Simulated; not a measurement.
**Ca (Calcium-beta): from the listed structure to its properties**

Method: DFT r2SCAN, scalar-relativistic, plane waves, PAW.

### Step 1. The structure to begin with

The structure is hexagonal, space group P6_3/mmc (No. 194). The conventional cell has a = 3.980 Å, b = 3.980 Å, c = 6.520 Å, α = 90.00°, β = 90.00°, γ = 120.00°. Ca (site symmetry -6m2) has 12 Ca at 3.98 to 3.99 Å as nearest neighbours.

As a file:

```cif
data_structure
_symmetry_space_group_name_H-M 'P 1'
_symmetry_Int_Tables_number 1
_cell_length_a 3.9800
_cell_length_b 3.9800
_cell_length_c 6.5200
_cell_angle_alpha 90.000
_cell_angle_beta 90.000
_cell_angle_gamma 120.000
_cell_volume 89.44
loop_
_atom_site_label
_atom_site_type_symbol
_atom_site_fract_x
_atom_site_fract_y
_atom_site_fract_z
_atom_site_occupancy
Ca1 Ca 0.33333 0.66667 0.25000 1
Ca2 Ca 0.66667 0.33333 0.75000 1
```

The structure comes from the Crystallography Open Database.

(A quick probe on a coarse mesh, which set the mesh and smearing, is not shown.)

### Step 3. Full relaxation

Contents of input.yaml:

```yaml
crystal:
  lattice:
    - [3.98, 0.0, 0.0]
    - [-1.99, 3.4467811071, 0.0]
    - [0.0, 0.0, 6.52]
  atoms:
    - { symbol: Ca, position: [0.3333333333, 0.6666666667, 0.25] }
    - { symbol: Ca, position: [0.6666666667, 0.3333333333, 0.75] }
basis:
  ecutwfc: 500
kpoints:
  mp_grid: { grid: [12, 12, 8] }
hamiltonian:
  xc: r2scan
scf:
  occupations: { method: gaussian, width: 0.1 }
output:
  forces: true
  stress: true
  eigenvalues: true
relax:
  adjacent_minimum: "off"
  f_tol: 0.005
  max_steps: 80
  cell: { stress_tol: 0.05 }
```

Command:

```console
$ dft run input.yaml --threads 2 --pin off --max-ram 5120MiB --backend cpu --events-out ev --progress --plain --runs-dir out
```

What time and memory should one allow on 2 threads of an x86-64 CPU, shared host?

About 66 s, with a peak of 0.65 GiB.
